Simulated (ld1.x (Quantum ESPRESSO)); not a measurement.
# Kr: generating and testing a TM potential

Task: generate the file, and judge it by its errors in other configurations, its logarithmic derivatives, its ghosts and its cutoff.

Program: ld1.x (Quantum ESPRESSO) 7.5. Reference atom: LDA (PZ), fully relativistic, spherical and spin-unpolarised. All values are calculated.

### Step 1. Settings

Typed settings, in words:

* element: krypton (Kr, Z = 36)
* type: norm-conserving Troullier–Martins (Kleinman–Bylander form)
* frozen core: [Ar] 3d10
* valence charge: 8
* reference configuration: 4s2 4p5.5 (charge +0.5)
* partial waves: 4s (bound): rc 1.20 bohr; 4p (bound): rc 1.25 bohr
* local potential: all-electron potential smoothed inside 0.95 bohr (lloc = -1)
* core correction: not asked for

An earlier all-electron run gives the scale for the radii.

All-electron outer shells of the reference configuration (LDA (PZ), scalar-relativistic, ld1.x):

| shell | level (eV) | outermost node (bohr) | outermost maximum (bohr) |
| --- | --- | --- | --- |
| 3d | -87.43 | – | 0.41 |
| 4s | -28.52 | 0.64 | 1.32 |
| 4p | -14.39 | 0.67 | 1.54 |
| 4d | -0.62 | 0.75 | 4.39 |

### Step 2. Generating the potential

File Kr.in:

```
 &input
   title='Kr', zed=36., rel=2, dft='PZ', iswitch=3,
   config='[Ar] 3d10 4s2 4p5.5', rel_dist='average',
   nld=3, rlderiv=1.35, eminld=-4.0, emaxld=5.0, deld=0.02
 /
 &inputp
   pseudotype=2, tm=.true., lloc=-1, rcloc=0.95,
   nlcc=.false.,
   file_pseudopw='Kr.UPF', file_wfcaegen='ae.wfc', file_wfcncgen='nc.wfc', file_beta='beta', file_chi='chi'
 /
2
4S  1  0   2.00   0.00  1.20  1.20  0.0
4P  2  1   5.50   0.00  1.25  1.25  0.0
 &test
   configts(1)='4s2 4p5.5'
 /
```

The run is started by

```bash
ld1.x < Kr.in > Kr.out
```

Output in Kr.out (without the banner and most projector matrices):

```text
     Program LD1 v.7.5
     --------------------------- All-electron run ----------------------------

     Kr
     dirac relativistic calculation

     atomic number is 36.00
     dft =PZ   lsd =0 sic =0 latt =0  beta=0.20 tr2=1.0E-14
     Exchange-correlation= PZ
                           (   1   1   0   0   0   0   0)
     mesh =1217 r(mesh) = 101.13751 a.u. xmin = -7.00 dx = 0.01250
     1 Ry =  13.60569312 eV, c = 137.03599908

     n l j   nl                  e(Ry)          e(Ha)          e(eV)
     Spin orbit split results
     1 0 0.5 1S 1( 2.00)     -1039.0017      -519.5009    -14136.3385
     2 0 0.5 2S 1( 2.00)      -137.1983       -68.5992     -1866.6786
     2 1 0.5 2P 1( 2.00)      -124.1389       -62.0694     -1688.9954
     2 1 1.5 2P 1( 4.00)      -120.1900       -60.0950     -1635.2682
     3 0 0.5 3S 1( 2.00)       -19.7475        -9.8737      -268.6784
     3 1 0.5 3P 1( 2.00)       -15.1350        -7.5675      -205.9220
     3 1 1.5 3P 1( 4.00)       -14.5525        -7.2762      -197.9967
     3 2 1.5 3D 1( 4.00)        -6.4802        -3.2401       -88.1675
     3 2 2.5 3D 1( 6.00)        -6.3843        -3.1921       -86.8626
     4 0 0.5 4S 1( 2.00)        -2.0957        -1.0478       -28.5128
     4 1 0.5 4P 1( 1.83)        -1.0917        -0.5458       -14.8527
     4 1 1.5 4P 1( 3.67)        -1.0407        -0.5204       -14.1595
     Averaged results
     1 0     1S 1( 2.00)     -1039.0017      -519.5009    -14136.3385
     2 0     2S 1( 2.00)      -137.1983       -68.5992     -1866.6786
     2 1     2P 1( 6.00)      -121.5063       -60.7531     -1653.1773
     3 0     3S 1( 2.00)       -19.7475        -9.8737      -268.6784
     3 1     3P 1( 6.00)       -14.7467        -7.3733      -200.6385
     3 2     3D 1(10.00)        -6.4226        -3.2113       -87.3846
     4 0     4S 1( 2.00)        -2.0957        -1.0478       -28.5128
     4 1     4P 1( 5.50)        -1.0577        -0.5288       -14.3906

     final scf error:  5.3E-15 reached in  28 iterations

     Etot =   -5573.674256 Ry,   -2786.837128 Ha,  -75833.701492 eV

     Ekin =    5721.905373 Ry,    2860.952686 Ha,   77850.488583 eV
     Encl =  -13460.149452 Ry,   -6730.074726 Ha, -183134.662834 eV
     Eh   =    2350.448989 Ry,    1175.224495 Ha,   31979.487652 eV
     Exc  =    -185.879166 Ry,     -92.939583 Ha,   -2529.014893 eV

     normalization and overlap integrals

     s(1S/1S) =  1.000000  <r> =   0.0415  <r2> =    0.0023  r(max) =   0.0271
     s(2S/2S) =  1.000000  <r> =   0.1835  <r2> =    0.0398  r(max) =   0.1540
     s(2P/2P) =  1.000000  <r> =   0.1575  <r2> =    0.0304  r(max) =   0.1214
     s(2P/2P) =  1.000000  <r> =   0.1615  <r2> =    0.0319  r(max) =   0.1245
     s(3S/3S) =  1.000000  <r> =   0.5313  <r2> =    0.3247  r(max) =   0.4684
     s(3P/3P) =  1.000000  <r> =   0.5341  <r2> =    0.3342  r(max) =   0.4568
     s(3P/3P) =  1.000000  <r> =   0.5447  <r2> =    0.3474  r(max) =   0.4684
     s(3D/3D) =  1.000000  <r> =   0.5538  <r2> =    0.3783  r(max) =   0.4082
     s(3D/3D) =  1.000000  <r> =   0.5577  <r2> =    0.3836  r(max) =   0.4133
     s(4S/4S) =  1.000000  <r> =   1.5519  <r2> =    2.7579  r(max) =   1.3218
     s(4P/4P) =  1.000000  <r> =   1.8528  <r2> =    4.0075  r(max) =   1.5166
     s(4P/4P) =  1.000000  <r> =   1.8956  <r2> =    4.1962  r(max) =   1.5357

     ------------------------ End of All-electron run ------------------------

     --------------------- Generating NC pseudopotential ---------------------

      Generating local potential from pseudized AE potential:
      Matching radius rcloc =   0.9500

      Local pseudo, rcloc= 0.943 Estimated cut-off energy=    27.39 Ry

     Fully relativistic calculation: |psi|^2

     Wfc 4S LC norm =  0.99986421 SC norm =  0.00012508 missing  0.00001071

     Wfc 4P LC norm =  0.99990328 SC norm =  0.00009582 missing  0.00000090

     Wfc 4P LC norm =  0.99990727 SC norm =  0.00007552 missing  0.00001720

      Wfc   4S  rcut= 1.211  Using Troullier-Martins method

      Wfc   4P  rcut= 1.242  Using Troullier-Martins method

      Wfc   4P  rcut= 1.242  Using Troullier-Martins method

     ------------------- End of pseudopotential generation -------------------

     [... the all-electron block is printed once more ...]


     Computing logarithmic derivative in   1.34683
     Computing logarithmic derivative in   1.34683
     Computing the partial wave expansion
     R is outside the sphere for l=    0 j= 0.50
     R is outside the sphere for l=    1 j= 0.50
     R is outside the sphere for l=    1 j= 1.50

     ---------------------- Testing the pseudopotential ----------------------

     Kr
     dirac relativistic calculation

     atomic number is 36.00   valence charge is  8.00
     dft =PZ   lsd =0 sic =0 latt =0  beta=0.20 tr2=1.0E-14
     mesh =1217 r(mesh) = 101.13751 xmin = -7.00 dx = 0.01250

     n l  j  nl             e AE (Ry)       e PS (Ry)    De AE-PS (Ry)
     1 0 0.5 4S   1( 2.00)       -2.09565       -2.09567        0.00001
     2 1 0.5 4P   1( 1.83)       -1.09166       -1.09160       -0.00006
     2 1 1.5 4P   1( 3.67)       -1.04071       -1.04071        0.00001

     eps = 3.3E-15  iter =  7

     Etot =   -5573.674256 Ry,   -2786.837128 Ha,  -75833.701492 eV
     Etotps =   -36.480960 Ry,     -18.240480 Ha,    -496.348741 eV

     Ekin =      11.211536 Ry,       5.605768 Ha,     152.540719 eV
     Encl =     -79.694709 Ry,     -39.847354 Ha,   -1084.301748 eV
     Ehrt =      28.278407 Ry,      14.139204 Ha,     384.747332 eV
     Ecxc =      -5.887680 Ry,      -2.943840 Ha,     -80.105972 eV
     Epseu=       9.611486 Ry,       4.805743 Ha,     130.770929 eV

     ---------------------- End of pseudopotential test ----------------------
```

Run time: 0.87 s. Hardware: 1 thread, shared host. This counts the later configuration tests of the new file too.

### Step 3. Configuration tests

File Kr.test.in:

```
 &input
   title='Kr', zed=36., rel=2, dft='PZ', iswitch=2,
   config='[Ar] 3d10 4s2 4p5.5', rel_dist='average'
 /
 &test
   file_pseudo='Kr.UPF', nconf=7,
   configts(1)='4s2 4p5.5',
   configts(2)='4s2 4p6',
   configts(3)='4s2 4p5',
   configts(4)='4s2 4p4',
   configts(5)='4s2 4p2',
   configts(6)='4s2 4p3',
   configts(7)='4s1 4p6'
 /
```

The run is started by

```bash
ld1.x < Kr.test.in > Kr.test.out
```

Kr.test.out, the pseudopotential blocks:

```text
     ---------------------- Testing the pseudopotential ----------------------

     Kr
     dirac relativistic calculation

     atomic number is 36.00   valence charge is  8.00
     dft =PZ   lsd =0 sic =0 latt =0  beta=0.20 tr2=1.0E-14
     mesh =1217 r(mesh) = 101.13751 xmin = -7.00 dx = 0.01250

     n l  j  nl             e AE (Ry)       e PS (Ry)    De AE-PS (Ry)
     1 0 0.5 4S   1( 2.00)       -2.09565       -2.09567        0.00001
     2 1 0.5 4P   1( 1.83)       -1.09166       -1.09160       -0.00006
     2 1 1.5 4P   1( 3.67)       -1.04071       -1.04071        0.00001

     eps = 2.9E-15  iter =  7

     Etot =   -5573.674256 Ry,   -2786.837128 Ha,  -75833.701492 eV
     Etotps =   -36.480960 Ry,     -18.240480 Ha,    -496.348740 eV

     Ekin =      11.211536 Ry,       5.605768 Ha,     152.540720 eV
     Encl =     -79.694709 Ry,     -39.847354 Ha,   -1084.301750 eV
     Ehrt =      28.278407 Ry,      14.139204 Ha,     384.747332 eV
     Ecxc =      -5.887680 Ry,      -2.943840 Ha,     -80.105972 eV
     Epseu=       9.611486 Ry,       4.805743 Ha,     130.770930 eV

     ---------------------- End of pseudopotential test ----------------------

     ---------------------- Testing the pseudopotential ----------------------

     Kr
     [...]
     n l  j  nl             e AE (Ry)       e PS (Ry)    De AE-PS (Ry)
     1 0 0.5 4S   1( 2.00)       -1.70638       -1.70723        0.00086
     2 1 0.5 4P   1( 2.00)       -0.72286       -0.72334        0.00048
     2 1 1.5 4P   1( 4.00)       -0.67490       -0.67541        0.00051

     eps = 7.0E-15  iter =  9

     Etot =   -5574.110337 Ry,   -2787.055168 Ha,  -75839.634673 eV
     Etotps =   -36.917159 Ry,     -18.458580 Ha,    -502.283538 eV
     dEtot_ae =      -0.436081 Ry
     dEtot_ps =      -0.436200 Ry,   Delta E=       0.000119 Ry

     [...]
     ---------------------- End of pseudopotential test ----------------------

     ---------------------- Testing the pseudopotential ----------------------

     Kr
     [...]
     n l  j  nl             e AE (Ry)       e PS (Ry)    De AE-PS (Ry)
     1 0 0.5 4S   1( 2.00)       -2.50964       -2.50836       -0.00128
     2 1 0.5 4P   1( 1.67)       -1.48428       -1.48334       -0.00094
     2 1 1.5 4P   1( 3.33)       -1.43026       -1.42945       -0.00081

     eps = 2.7E-15  iter =  7

     Etot =   -5573.048700 Ry,   -2786.524350 Ha,  -75825.190370 eV
     Etotps =   -35.855626 Ry,     -17.927813 Ha,    -487.840647 eV
     dEtot_ae =       0.625556 Ry
     dEtot_ps =       0.625333 Ry,   Delta E=       0.000223 Ry

     [...]
     ---------------------- End of pseudopotential test ----------------------

     ---------------------- Testing the pseudopotential ----------------------

     Kr
     [...]
     n l  j  nl             e AE (Ry)       e PS (Ry)    De AE-PS (Ry)
     1 0 0.5 4S   1( 2.00)       -3.39991       -3.39454       -0.00537  !
     2 1 0.5 4P   1( 1.33)       -2.33037       -2.32664       -0.00374
     2 1 1.5 4P   1( 2.67)       -2.26996       -2.26659       -0.00337

     eps = 6.1E-15  iter =  7

     Etot =   -5571.185809 Ry,   -2785.592904 Ha,  -75799.844445 eV
     Etotps =   -33.994794 Ry,     -16.997397 Ha,    -462.522733 eV
     dEtot_ae =       2.488447 Ry
     dEtot_ps =       2.486166 Ry,   Delta E=       0.002281 Ry

     [...]
     ---------------------- End of pseudopotential test ----------------------

     ---------------------- Testing the pseudopotential ----------------------

     Kr
     [...]
     n l  j  nl             e AE (Ry)       e PS (Ry)    De AE-PS (Ry)
     1 0 0.5 4S   1( 2.00)       -5.37953       -5.35964       -0.01989  !
     2 1 0.5 4P   1( 0.67)       -4.21978       -4.20740       -0.01239  !
     2 1 1.5 4P   1( 1.33)       -4.14565       -4.13503       -0.01062  !

     eps = 1.7E-16  iter =  9

     Etot =   -5564.764410 Ry,   -2782.382205 Ha,  -75712.476859 eV
     Etotps =   -27.587870 Ry,     -13.793935 Ha,    -375.352095 eV
     dEtot_ae =       8.909846 Ry
     dEtot_ps =       8.893089 Ry,   Delta E=       0.016757 Ry

     [...]
     ---------------------- End of pseudopotential test ----------------------

     ---------------------- Testing the pseudopotential ----------------------

     Kr
     [...]
     n l  j  nl             e AE (Ry)       e PS (Ry)    De AE-PS (Ry)
     1 0 0.5 4S   1( 2.00)       -4.36025       -4.34866       -0.01158  !
     2 1 0.5 4P   1( 1.00)       -3.24571       -3.23795       -0.00776  !
     2 1 1.5 4P   1( 2.00)       -3.17859       -3.17168       -0.00691  !

     eps = 1.3E-15  iter =  7

     Etot =   -5568.445560 Ry,   -2784.222780 Ha,  -75762.561463 eV
     Etotps =   -31.259811 Ry,     -15.629905 Ha,    -425.311394 eV
     dEtot_ae =       5.228696 Ry
     dEtot_ps =       5.221149 Ry,   Delta E=       0.007547 Ry

     [...]
     ---------------------- End of pseudopotential test ----------------------

     ---------------------- Testing the pseudopotential ----------------------

     Kr
     [...]
     n l  j  nl             e AE (Ry)       e PS (Ry)    De AE-PS (Ry)
     1 0 0.5 4S   1( 1.00)       -2.56809       -2.56431       -0.00378
     2 1 0.5 4P   1( 2.00)       -1.53177       -1.52947       -0.00231
     2 1 1.5 4P   1( 4.00)       -1.47627       -1.47426       -0.00202

     eps = 2.3E-16  iter =  9

     Etot =   -5571.981313 Ry,   -2785.990656 Ha,  -75810.667830 eV
     Etotps =   -34.789254 Ry,     -17.394627 Ha,    -473.331920 eV
     dEtot_ae =       1.692943 Ry
     dEtot_ps =       1.691705 Ry,   Delta E=       0.001238 Ry

     [...]
     ---------------------- End of pseudopotential test ----------------------
```

The tests as a table, with energies relative to 4s2 4p5.5.

| valence configuration | charge | ΔE all-electron (eV) | error AE − PS (meV) |
| --- | --- | --- | --- |
| 4s2 4p6 | 0 | -5.933 | +1.6 |
| 4s2 4p5 | +1 | 8.511 | +3.0 |
| 4s2 4p4 | +2 | 33.857 | +31 |
| 4s2 4p2 | +4 | 121.225 | +228 |
| 4s2 4p3 | +3 | 71.140 | +103 |
| 4s1 4p6 | +1 | 23.034 | +17 |

### Step 4. Scattering by logarithmic derivatives

Taken from the files of the generation run. The phase is arctan(r·u′/u) with u = r·R, unwrapped, with energies in Ry. A pole is an energy at which the radial function vanishes at the test radius. The pseudo phase is shifted by a multiple of π to meet the all-electron one at the reference energy. Levels narrower than the energy grid can be missing from the poles. The last column is the largest difference on the grid between −1 and +1 Ry.

| channel | radius (bohr) | reference (Ry) | poles AE | poles PS | window around the reference with phases within 0.05 rad (Ry) | largest difference near zero (rad) |
| --- | --- | --- | --- | --- | --- | --- |
| s | 1.35 | -2.10 | none | none | the whole range | 0.002 |
| p1/2 | 1.35 | -1.09 | none | 3.12 | below 0.3 | 0.088 |
| p3/2 | 1.35 | -1.04 | none | 2.73 | below 0.2 | 0.119 |

Phases (rad) along the scan:

```csv
E (Ry),p3/2 AE,p3/2 PS,p1/2 AE,p1/2 PS
-4.00,1.078,1.062,1.060,1.045
-3.52,1.033,1.018,1.010,0.997
-3.04,0.977,0.964,0.949,0.937
-2.56,0.907,0.897,0.870,0.861
-2.08,0.817,0.810,0.768,0.762
-1.60,0.698,0.695,0.633,0.631
-1.12,0.540,0.540,0.453,0.453
-0.64,0.333,0.330,0.220,0.216
-0.16,0.075,0.054,-0.059,-0.079
0.32,-0.212,-0.274,-0.348,-0.399
0.80,-0.486,-0.605,-0.605,-0.694
1.28,-0.714,-0.893,-0.810,-0.934
1.76,-0.891,-1.131,-0.965,-1.125
2.24,-1.024,-1.341,-1.082,-1.284
2.72,-1.125,-1.565,-1.171,-1.433
3.20,-1.204,-1.884,-1.241,-1.602
3.68,-1.265,-2.510,-1.296,-1.861
4.16,-1.315,-3.402,-1.341,-2.428
4.64,-1.356,-3.902,-1.378,-3.421
```

### Step 5. Cutoff and ghost test in a Bessel basis

This step uses the generator's waves and projectors in a separate script. Basis: spherical Bessel functions vanishing at 20 bohr, q² up to the cutoff; potential fixed at the reference.

All-electron valence levels (Ry): 4s -2.0957, 4p1/2 -1.0917, 4p3/2 -1.0407. The lowest levels of each channel (Ry) by cutoff; the last column sums, over occupied levels, occupation times the distance from the level at 400 Ry. A positive value at high cutoff is not a bound level.

```
cutoff (Ry)     s #1     s #2  p1/2 #1  p3/2 #1     d #1    f #1  Σ f·Δε (mRy)
          8  -1.9766  -0.2218  -1.0559  -1.0072  -0.0646  0.0411         429.2
         15  -2.0351  -0.2219  -1.0735  -1.0194  -0.1431  0.0411         235.3
         30  -3.3633  -2.0312  -1.0845  -1.0312  -0.3634  0.0411         179.9
         45  -7.2684  -2.0855  -1.0854  -1.0324  -0.5124  0.0411          65.3
         60  -8.8305  -2.0942  -1.0886  -1.0369  -0.5834  0.0411          25.4
         80  -9.3133  -2.0947  -1.0911  -1.0400  -0.6128  0.0411           8.1
         90  -9.3911  -2.0951  -1.0912  -1.0401  -0.6195  0.0411           7.2
        140  -9.4405  -2.0960  -1.0918  -1.0409  -0.6250  0.0411           1.1
        160  -9.4435  -2.0960  -1.0919  -1.0409  -0.6251  0.0411           0.9
        200  -9.4455  -2.0961  -1.0919  -1.0410  -0.6251  0.0411           0.3
        400  -9.4456  -2.0962  -1.0920  -1.0411  -0.6251  0.0411           0.0
```

The sum stays within 10 mRy from 80 Ry and within 1 mRy from 160 Ry. The sum leaves out empty levels, which can need more. Ghost test: ghost states, bound below the all-electron valence or empty levels of the same l: s at -128.5 eV, d at -8.5 eV.

### Step 6. Outcome

| quantity | value |
| --- | --- |
| cutoffs for 10 and 1 mRy, occupied levels | 80 Ry and 160 Ry |
| bound ghosts | s at -128.51 eV, d at -8.51 eV |
| largest test error (AE − PS) | +228 meV, for 4s2 4p2 |
| largest phase difference near zero energy, channels read | 0.119 rad |

In words: It has a bound ghost (s, d), a state that the atom doesn't have, and that rules the file out. The worst unpolarised test, 4s2 4p2, is off by 228 meV on 121.2 eV; by total energies transferability rates as fair for so large an energy. That test lies far up in energy; among those under 40 eV, nearer to bonding, the largest error is 31 meV. The potential is hard: the looser tolerance needs 80 Ry. Near zero energy the largest phase difference among the channels read is 0.12 rad, in the p3/2 channel. These are tests on the free atom; a crystal test is still owed.
